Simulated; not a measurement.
# LaBi: a single-point run

The task is a single-point run on LaBi. The structure is shown as the input types it. The cell is built on a prototype (zincblende) and needn't be the phase found in nature.

Computed with an electronic-structure code (density functional or hybrid calculation with the settings of its input, plane waves (as first typed), unless a step's input says otherwise).

**1. The starting structure**

The structure is cubic, space group F-43m (No. 216). The conventional cell has a = 7.388 Å, b = 7.388 Å, c = 7.388 Å, α = 90.00°, β = 90.00°, γ = 90.00°. Around La (site symmetry -43m) lie 4 Bi at 3.20 Å. Bi (site symmetry -43m) has 4 La at 3.20 Å as nearest neighbours.

The cell carries a charge of +0.1 e.

Structure file:

```
CELL_PARAMETERS angstrom
0.00000 3.69402 3.69402
3.69402 0.00000 3.69402
3.69402 3.69402 0.00000
ATOMIC_POSITIONS crystal
La 0.00000 0.00000 0.00000
Bi 0.25000 0.25000 0.25000
```

**2. Input and run**

Input file input.yaml:

```yaml
crystal:
  lattice:
    - [0.0, 3.6940207657, 3.6940207657]
    - [3.6940207657, 0.0, 3.6940207657]
    - [3.6940207657, 3.6940207657, 0.0]
  atoms:
    - { symbol: La, position: [0.0, 0.0, 0.0] }
    - { symbol: Bi, position: [0.25, 0.25, 0.25] }
kpoints:
  mp_grid: { grid: [4, 4, 4] }
hamiltonian:
  xc: pbe
scf:
  occupations: { method: fixed }
  n_extra_bands: 4
  max_iter: 73
output:
  forces: true
  stress: true
  eigenvalues: true
total_charge: 0.1
```

The run is started by

```bash
$ dft run input.yaml --threads 4 --pin off --max-ram 3686MiB --backend cpu --events-out ev --progress --plain --runs-dir out
```

Q: Will this input give a usable result? If not, why, and what should change?

The program refused the input before any cycle. The line that matters: «inconsistent input (total_charge, scf.occupations.method): 0.1 gives a fractional electron count (25.900) which fixed/explicit occupations and the σ = 0 step fill (a smearing width below the step floor) cannot realise ...»

The typed charge leaves an electron count that fixed occupations can't fill in whole bands.

Remedy: remove the charge, or use smearing if the charged cell is meant.

Timing: the run behind this (2 atoms in its input) lasted 0.15 s of wall time on 4 threads (processor not recorded). The program was a development build.
